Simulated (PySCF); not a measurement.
# C13H14OSi: the cost of one run

Computed with PySCF 2.14.0, with density-fitted response routines of our own, on a single molecule in the gas phase. Atoms are numbered from 0 throughout.

**1. The molecule as given**

29 atoms, charge 0, multiplicity 1; geometry from: GFN2-xTB.

Bonds of the start (Å): C0–Si1 1.90, Si1–O2 1.64, Si1–C3 1.89, C3–C4 1.39, C4–C5 1.38, C5–C6 1.39, C6–C7 1.38, C7–C8 1.38, Si1–C9 1.90, C9–C10 1.39, C10–C11 1.38, C11–C12 1.39, C12–C13 1.38, C13–C14 1.38, C8–C3 1.39, C14–C9 1.39, C0–H15 1.09, C0–H16 1.09, C0–H17 1.08, O2–H18 0.95, C4–H19 1.08, C5–H20 1.08, C6–H21 1.08, C7–H22 1.08, C8–H23 1.08, C10–H24 1.08, C11–H25 1.08, C12–H26 1.08, C13–H27 1.08, C14–H28 1.08.

**2. Relaxing the molecule at PBE0-D3(BJ)/def2-SVP**

The job: settings as JSON, then the geometry in Å.

```
{"job": {"xc": "PBE0", "basis": "def2-SVP", "d3": "d3bj", "grid": 1, "kind": "geom"}, "charge": 0, "multiplicity": 1}
C      0.139580    -2.690680    -1.020450
Si    -0.017730    -1.247590     0.212060
O     -0.308100    -1.806700     1.725780
C     -1.517790    -0.159960    -0.155230
C     -1.522000     0.685710    -1.260740
C     -2.606430     1.499040    -1.533880
C     -3.711590     1.483310    -0.699210
C     -3.723900     0.648990     0.405440
C     -2.636460    -0.163680     0.670520
C      1.536210    -0.157720     0.185030
C      1.609500     0.942860     1.036070
C      2.709760     1.779640     1.036350
C      3.766780     1.532240     0.176260
C      3.713080     0.445060    -0.678680
C      2.607710    -0.387660    -0.671690
H     -0.732380    -3.335710    -0.963010
H      1.013740    -3.301630    -0.811860
H      0.217480    -2.340660    -2.044140
H      0.309780    -2.383560     2.166350
H     -0.658760     0.709500    -1.911560
H     -2.590590     2.149780    -2.396980
H     -4.558290     2.121720    -0.908000
H     -4.582780     0.633990     1.061710
H     -2.643740    -0.810760     1.533810
H      0.785140     1.141260     1.706100
H      2.743580     2.628570     1.704360
H      4.627880     2.184980     0.171510
H      4.534030     0.247660    -1.354090
H      2.576720    -1.231740    -1.345210
```

Q: Estimate the wall time of this first job on 8 threads of Intel Xeon Platinum 8488C (Sapphire Rapids), shared host.

About 6.3 min.
